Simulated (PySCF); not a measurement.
# CrBr4 (-2): ligand-field states

Wanted: ligand-field states for CrBr4 (-2).

Programs: PySCF 2.14.0, with routines of our own; each step states its level. All values are computed. Atoms count from 0.

### 1 The starting structure

5 atoms, charge -2, states of the metal's open shell are computed; geometry from: model geometry, bond lengths from ionic radii.

### 2 Ligand-field states: state-averaged CASSCF in water

Job settings and geometry (Å):

```
{"job": {"kind": "lf", "basis": {"metal": "x2c-TZVPall", "ligand": "x2c-SVPall"}, "nevpt": true, "solvent": "water"}, "charge": -2, "metal": "Cr", "open_shell": "d4"}
Cr     0.000000     0.000000     0.000000
Br     1.466469     1.466469     1.466470
Br    -1.466469    -1.466469     1.466470
Br    -1.466469     1.466469    -1.466470
Br     1.466469    -1.466469    -1.466470
```

With the program's defaults for keys left out, this is: state-averaged CASSCF of the metal d shell, SC-NEVPT2 on the averaged canonical orbitals, state-interaction spin-orbit coupling.

Started as:

```sh
$ OMP_NUM_THREADS=1 python lf_run.py task.json out
```

This one command runs all jobs of the session in turn.

Log:

```text
basis functions 176, electrons 166, active (4e, 5o)
stage 1: DIIS on the effective Fock matrix, level shift 0.30
cycle   1  E = -11465.2663580287  dE = -1.147e+04  max|g| = 9.118e-01
cycle   2  E = -11465.4608400521  dE = -1.945e-01  max|g| = 7.497e-01
cycle   3  E = -11465.6258684795  dE = -1.650e-01  max|g| = 8.536e-01
cycle   4  E = -11465.9322651362  dE = -3.064e-01  max|g| = 1.752e-01
cycle   5  E = -11466.0367219726  dE = -1.045e-01  max|g| = 4.472e-02
cycle   6  E = -11466.0216916751  dE =  1.503e-02  max|g| = 1.139e-01
cycle   7  E = -11466.0182422310  dE =  3.449e-03  max|g| = 1.198e-01
cycle   8  E = -11466.0313008053  dE = -1.306e-02  max|g| = 9.417e-02
cycle   9  E = -11466.0398019263  dE = -8.501e-03  max|g| = 6.427e-02
cycle  10  E = -11466.0327644897  dE =  7.037e-03  max|g| = 9.487e-02
cycle  11  E = -11466.0193881018  dE =  1.338e-02  max|g| = 1.275e-01
cycle  12  E = -11466.0032551630  dE =  1.613e-02  max|g| = 1.591e-01
cycle  13  E = -11465.9605408470  dE =  4.271e-02  max|g| = 2.316e-01
cycle  14  E = -11465.8765569384  dE =  8.398e-02  max|g| = 3.390e-01
cycle  15  E = -11465.7232105751  dE =  1.533e-01  max|g| = 5.018e-01
stage 2: quasi-Newton rotations from the point of smallest gradient
cycle  17  E = -11466.0454877921  dE = -8.766e-03  max|g| = 6.683e-02
cycle  18  E = -11466.0473180878  dE = -1.830e-03  max|g| = 2.095e-02
cycle  19  E = -11466.0475734856  dE = -2.554e-04  max|g| = 1.160e-03
cycle  20  E = -11466.0475813436  dE = -7.858e-06  max|g| = 5.846e-04
cycle  21  E = -11466.0475821720  dE = -8.284e-07  max|g| = 1.340e-04
cycle  22  E = -11466.0475822117  dE = -3.966e-08  max|g| = 5.005e-05
cycle  23  E = -11466.0475822146  dE = -2.952e-09  max|g| = 6.536e-06
converged average energy = -11466.0475822146

 mult deg   label        CASSCF/cm-1   NEVPT2/cm-1
   5   3   5T2                 0.0           0.0
   5   2   5E               2663.7        3186.3
   3   3   3T1             17067.9       15409.7
   3   3   3T2             18024.5       16850.4
   3   3   3T1             19162.5       17837.2
   3   2   3E              19941.9       19183.8
   3   3   3T1             21143.0       19249.0
   3   3   3T2             21646.2       19314.2
   1   1   1A1             23926.3       20631.4
   3   3   3T2             23227.6       21044.4
   3   3   3T1             22733.9       21046.9
   3   1   3A2             23089.4       21068.6
   3   2   3E              24129.8       22012.5
   1   3   1T1             25545.8       23096.3
   3   1   3A1             25741.5       23752.9
   3   3   3T1             25736.0       24054.7
   1   3   1T2             27103.9       25553.7
   3   3   3T2             30119.8       25693.0
   1   2   1E              28327.8       25698.3
   1   1   1A1             28965.9       26149.7
   1   3   1T1             29830.4       27114.3
   3   2   3E              31758.0       27690.8
   1   3   1T2             29347.6       27944.3
   1   1   1A2             29306.3       28158.0
   1   2   1E              30954.9       29163.8
   1   3   1T2             32079.9       29386.0
   1   1   1A1             35531.3       30297.4
   1   3   1T2             35928.5       31951.0
   1   2   1E              38366.9       34870.7
   1   1   1A2             42063.0       36794.8
   1   3   1T2             42794.9       37715.0
   1   3   1T1             42933.9       37792.0
   3   1   3A2             49598.6       42578.0
   3   3   3T1             50005.2       42790.2
   3   3   3T2             50226.1       43368.8
   3   3   3T1             51451.5       44525.7
   1   3   1T2             55491.5       48300.1
   1   2   1E              56971.9       50150.9
   1   3   1T1             57429.3       50640.5
   1   1   1A1             58234.9       51571.8
   1   2   1E              75394.3       63315.0
   1   3   1T2             76940.7       65258.6
   1   1   1A1             98559.5       82500.9

spin-orbit levels / cm-1
      0.00  x1  5T2 0.99
     13.35  x3  5T2 1.00
     25.48  x3  5T2 1.00
    124.76  x2  5T2 1.00
    132.66  x3  5T2 1.00
    207.07  x3  5T2 1.00
   3288.56  x1  5E 1.00
   3292.67  x3  5E 1.00
   3296.77  x2  5E 1.00
   3300.60  x3  5E 0.99
   3304.42  x1  5E 0.99
  15335.00  x1  3T1 0.99
  15447.57  x3  3T1 1.00
  15560.12  x2  3T1 0.99
  15569.37  x3  3T1 1.00
  16902.44  x3  3T2 0.99
  16918.11  x2  3T2 0.99
  16979.75  x3  3T2 1.00
  17011.77  x1  3T2 1.00
  17900.23  x2  3T1 0.98
  17903.89  x3  3T1 0.98
  17928.77  x3  3T1 0.99
  17966.13  x1  3T1 0.99
  18975.93  x1  3T1 0.98
  19135.07  x1  3T2 1.00
  19161.75  x3  3T1 0.90 3E 0.08
  19179.80  x3  3E 0.50 3T2 0.47
```

Wall time 35 s (1 thread of Arm Neoverse V1, shared host); peak memory 0.53 GiB.

Key values:

```tsv
quantity	value
spin-orbit constant ζ	203 cm⁻¹
```

Powder susceptibility:

```tsv
T (K)	χT (cm³ K/mol)	μ(eff)
2	0.342	1.65
5	0.827	2.57
10	1.314	3.24
20	1.624	3.60
30	1.756	3.75
50	1.946	3.94
75	2.141	4.14
100	2.298	4.29
150	2.517	4.49
200	2.655	4.61
250	2.748	4.69
300	2.817	4.75
```

The fields below are evaluated on a grid from the run's orbitals.

The spin density lies nearest to Cr0 96 %.

### 3 Ligand-field states: state-averaged CASSCF (bond length × 0.92) in water

Job settings and geometry (Å):

```
{"job": {"kind": "lf", "basis": {"metal": "x2c-TZVPall", "ligand": "x2c-SVPall"}, "nevpt": true, "solvent": "water", "reuse": true}, "charge": -2, "metal": "Cr", "open_shell": "d4"}
Cr     0.000000     0.000000     0.000000
Br     1.349152     1.349152     1.349152
Br    -1.349152    -1.349152     1.349152
Br    -1.349152     1.349152    -1.349152
Br     1.349152    -1.349152    -1.349152
```

With the program's defaults for keys left out, this is: state-averaged CASSCF of the metal d shell, SC-NEVPT2 on the averaged canonical orbitals, state-interaction spin-orbit coupling.

Log:

```text
basis functions 176, electrons 166, active (4e, 5o)
start from the orbitals of the previous structure
stage 1: DIIS on the effective Fock matrix, level shift 0.30
cycle   1  E = -11463.1401614407  dE = -1.146e+04  max|g| = 4.503e+00
cycle   2  E = -11465.8527742019  dE = -2.713e+00  max|g| = 3.838e-01
cycle   3  E = -11465.9521973242  dE = -9.942e-02  max|g| = 1.747e-01
cycle   4  E = -11465.9816234435  dE = -2.943e-02  max|g| = 9.442e-02
cycle   5  E = -11465.9892166342  dE = -7.593e-03  max|g| = 4.286e-02
cycle   6  E = -11465.9934300289  dE = -4.213e-03  max|g| = 1.957e-02
cycle   7  E = -11465.9938314385  dE = -4.014e-04  max|g| = 1.280e-02
cycle   8  E = -11465.9940132421  dE = -1.818e-04  max|g| = 8.066e-03
cycle   9  E = -11465.9940818606  dE = -6.862e-05  max|g| = 4.948e-03
cycle  10  E = -11465.9941127588  dE = -3.090e-05  max|g| = 3.360e-03
...
cycle  34  E = -11465.9941410086  dE = -1.036e-08  max|g| = 1.991e-04
cycle  35  E = -11465.9941410207  dE = -1.214e-08  max|g| = 1.808e-04
cycle  36  E = -11465.9941410345  dE = -1.380e-08  max|g| = 1.554e-04
cycle  37  E = -11465.9941410417  dE = -7.218e-09  max|g| = 1.388e-04
cycle  38  E = -11465.9941410483  dE = -6.530e-09  max|g| = 1.117e-04
cycle  39  E = -11465.9941410527  dE = -4.435e-09  max|g| = 9.246e-05
cycle  40  E = -11465.9941410549  dE = -2.146e-09  max|g| = 8.196e-05
stage 2: quasi-Newton rotations from the point of smallest gradient
cycle  42  E = -11465.9941410605  dE = -5.675e-09  max|g| = 6.863e-05
cycle  43  E = -11465.9941410634  dE = -2.918e-09  max|g| = 1.425e-05
cycle  44  E = -11465.9941410635  dE = -8.913e-11  max|g| = 1.273e-06
converged average energy = -11465.9941410635

 mult deg   label        CASSCF/cm-1   NEVPT2/cm-1
   5   3   5T2                 0.0           0.0
   5   2   5E               4062.5        4778.6
   3   3   3T1             15481.9       13390.6
   3   3   3T2             17007.8       15517.4
   1   1   1A1             20777.9       16828.5
   3   3   3T1             18533.8       17078.9
   3   3   3T2             20710.7       18225.6
   3   2   3E              19738.0       18667.0
   3   3   3T1             20972.9       19013.6
   1   3   1T1             23415.9       20609.1
   3   3   3T2             23033.6       21081.2
   3   1   3A2             23407.9       21424.4
   3   3   3T1             22900.7       21521.0
   3   2   3E              23987.0       22239.2
   1   3   1T2             25923.0       24238.5
   3   1   3A1             26276.7       24386.2
   1   2   1E              27254.6       24440.2
   3   3   3T2             29143.7       24781.9
   1   1   1A1             27974.0       25077.1
   3   3   3T1             26746.5       25472.4
   1   3   1T1             29494.2       26924.5
   1   3   1T2             29093.5       27448.8
   3   2   3E              31768.9       27889.9
   1   1   1A2             29195.3       27957.4
   1   3   1T2             32485.3       29849.7
   1   2   1E              31446.7       29923.7
   1   3   1T2             34593.4       30631.3
   1   1   1A1             35764.9       31084.5
   1   2   1E              37966.7       34513.5
   1   1   1A2             40609.1       35375.7
   1   3   1T1             41893.3       36760.0
   1   3   1T2             41952.0       37079.7
   3   1   3A2             47679.1       40373.0
   3   3   3T1             48343.2       40826.9
   3   3   3T2             48769.6       41751.4
   3   3   3T1             50314.2       43297.1
   1   3   1T2             53302.0       45781.3
   1   2   1E              55449.1       48568.7
   1   3   1T1             55981.6       49035.3
   1   1   1A1             57140.7       50292.0
   1   2   1E              72135.2       59516.4
   1   3   1T2             74577.1       62590.3
   1   1   1A1             94987.3       78322.0

spin-orbit levels / cm-1
      0.00  x1  5T2 1.00
      9.46  x3  5T2 1.00
     18.19  x3  5T2 1.00
     77.43  x2  5T2 1.00
     83.07  x3  5T2 1.00
    128.44  x3  5T2 1.00
   4843.65  x1  5E 1.00
   4845.71  x3  5E 1.00
   4847.77  x2  5E 1.00
   4849.75  x3  5E 1.00
   4851.73  x1  5E 1.00
  13289.90  x1  3T1 0.98
  13406.26  x3  3T1 1.00
  13498.90  x2  3T1 1.00
  13506.06  x3  3T1 1.00
  15552.94  x3  3T2 1.00
  15565.41  x2  3T2 1.00
  15591.96  x3  3T2 1.00
  15605.57  x1  3T2 1.00
  16906.82  x1  1A1 0.88 3T1 0.11
  17120.82  x3  3T1 0.99
  17121.96  x2  3T1 0.98
  17125.55  x3  3T1 0.99
  17193.98  x1  3T1 0.88 1A1 0.11
  18060.85  x1  3T2 1.00
  18160.84  x3  3T2 0.96
  18351.90  x3  3T2 0.85 3E 0.15
```

It took 46 s on 1 thread of Arm Neoverse V1, shared host; peak memory 0.56 GiB.

Key values:

```tsv
quantity	value
spin-orbit constant ζ	185 cm⁻¹
```

Powder susceptibility:

```tsv
T (K)	χT (cm³ K/mol)	μ(eff)
2	0.538	2.07
20	1.887	3.88
100	2.601	4.56
300	2.942	4.85
```

### 4 Ligand-field states: state-averaged CASSCF (bond length × 0.96) in water

Job settings and geometry (Å):

```
{"job": {"kind": "lf", "basis": {"metal": "x2c-TZVPall", "ligand": "x2c-SVPall"}, "nevpt": true, "solvent": "water", "reuse": true}, "charge": -2, "metal": "Cr", "open_shell": "d4"}
Cr     0.000000     0.000000     0.000000
Br     1.407811     1.407811     1.407811
Br    -1.407811    -1.407811     1.407811
Br    -1.407811     1.407811    -1.407811
Br     1.407811    -1.407811    -1.407811
```

Method: state-averaged CASSCF of the metal d shell, SC-NEVPT2 on the averaged canonical orbitals, state-interaction spin-orbit coupling.

Log:

```text
basis functions 176, electrons 166, active (4e, 5o)
start from the orbitals of the previous structure
stage 1: DIIS on the effective Fock matrix, level shift 0.30
cycle   1  E = -11465.0893736030  dE = -1.147e+04  max|g| = 2.720e+00
cycle   2  E = -11465.9923255137  dE = -9.030e-01  max|g| = 2.688e-01
cycle   3  E = -11466.0247993760  dE = -3.247e-02  max|g| = 6.227e-02
cycle   4  E = -11466.0278830108  dE = -3.084e-03  max|g| = 2.394e-02
cycle   5  E = -11466.0296126808  dE = -1.730e-03  max|g| = 1.547e-02
cycle   6  E = -11466.0296398950  dE = -2.721e-05  max|g| = 1.340e-02
cycle   7  E = -11466.0298391121  dE = -1.992e-04  max|g| = 8.841e-03
cycle   8  E = -11466.0299562147  dE = -1.171e-04  max|g| = 6.572e-03
cycle   9  E = -11466.0300078686  dE = -5.165e-05  max|g| = 3.419e-03
cycle  10  E = -11466.0300231172  dE = -1.525e-05  max|g| = 3.071e-03
...
cycle  32  E = -11466.0300350042  dE =  5.255e-08  max|g| = 6.549e-04
cycle  33  E = -11466.0300348560  dE =  1.481e-07  max|g| = 7.056e-04
cycle  34  E = -11466.0300346581  dE =  1.979e-07  max|g| = 9.183e-04
cycle  35  E = -11466.0300346120  dE =  4.609e-08  max|g| = 8.003e-04
cycle  36  E = -11466.0300342644  dE =  3.476e-07  max|g| = 9.318e-04
cycle  37  E = -11466.0300337669  dE =  4.975e-07  max|g| = 1.094e-03
stage 2: quasi-Newton rotations from the point of smallest gradient
cycle  39  E = -11466.0300354341  dE = -3.774e-07  max|g| = 1.003e-04
cycle  40  E = -11466.0300354570  dE = -2.282e-08  max|g| = 7.863e-05
cycle  41  E = -11466.0300354605  dE = -3.572e-09  max|g| = 2.379e-05
cycle  42  E = -11466.0300354610  dE = -4.711e-10  max|g| = 1.723e-06
converged average energy = -11466.0300354610

 mult deg   label        CASSCF/cm-1   NEVPT2/cm-1
   5   3   5T2                 0.0           0.0
   5   2   5E               3280.3        3887.9
   3   3   3T1             16382.6       14526.7
   3   3   3T2             17596.5       16295.2
   3   3   3T1             18896.5       17501.7
   3   3   3T2             21264.7       18851.4
   1   1   1A1             22543.5       18959.0
   3   2   3E              19902.8       19030.9
   3   3   3T1             21088.6       19194.8
   3   3   3T2             23123.6       21062.0
   3   1   3A2             23243.9       21246.0
   3   3   3T1             22813.8       21263.1
   1   3   1T1             24612.9       22001.9
   3   2   3E              24044.1       22065.8
   3   1   3A1             25988.9       24045.1
   3   3   3T1             26170.3       24678.0
   1   3   1T2             26593.8       24988.7
   1   2   1E              27871.2       25135.4
   3   3   3T2             29691.7       25280.0
   1   1   1A1             28552.1       25710.9
   1   3   1T1             29692.8       27059.8
   3   2   3E              31761.3       27773.1
   1   3   1T2             29265.0       27773.7
   1   1   1A2             29281.8       28106.4
   1   2   1E              31182.0       29544.2
   1   3   1T2             32306.6       29681.3
   1   1   1A1             35621.5       30643.3
   1   3   1T2             35337.7       31344.0
   1   2   1E              38219.7       34747.2
   1   1   1A2             41425.1       36156.9
   1   3   1T1             42486.9       37340.7
   1   3   1T2             42404.9       37391.0
   3   1   3A2             48770.2       41610.6
   3   3   3T1             49280.0       41913.8
   3   3   3T2             49592.3       42648.6
   3   3   3T1             50963.7       43986.6
   1   3   1T2             54528.4       47181.1
   1   2   1E              56302.8       49432.5
   1   3   1T1             56810.9       49940.6
   1   1   1A1             57779.9       51031.6
   1   2   1E              73984.9       61646.3
   1   3   1T2             75920.2       64079.0
   1   1   1A1             97011.4       80650.4

spin-orbit levels / cm-1
      0.00  x1  5T2 0.99
     11.28  x3  5T2 1.00
     21.53  x3  5T2 1.00
    103.72  x2  5T2 1.00
    110.34  x3  5T2 1.00
    172.09  x3  5T2 1.00
   3973.16  x1  5E 1.00
   3976.15  x3  5E 1.00
   3979.13  x2  5E 1.00
   3981.97  x3  5E 1.00
   3984.81  x1  5E 1.00
  14439.98  x1  3T1 0.99
  14553.85  x3  3T1 1.00
  14658.83  x2  3T1 1.00
  14667.05  x3  3T1 1.00
  16339.28  x3  3T2 1.00
  16353.57  x2  3T2 0.99
  16399.40  x3  3T2 1.00
  16422.87  x1  3T2 1.00
  17556.65  x2  3T1 0.98
  17560.88  x3  3T1 0.99
  17569.69  x3  3T1 0.99
  17602.62  x1  3T1 0.99
  18670.55  x1  3T2 1.00
  18775.00  x3  3T2 0.91 3E 0.08
  18915.33  x1  3T1 0.85 1A1 0.15
  18934.58  x3  3T2 0.54 3E 0.45
```

Run time: 44 s. Hardware: 1 thread of Arm Neoverse V1, shared host; peak memory 0.56 GiB.

From this job:

```tsv
quantity	value
spin-orbit constant ζ	195 cm⁻¹
```

Powder susceptibility:

```tsv
T (K)	χT (cm³ K/mol)	μ(eff)
2	0.424	1.84
20	1.738	3.73
100	2.429	4.41
300	2.876	4.80
```

(Part 1 of 2 ends here.)
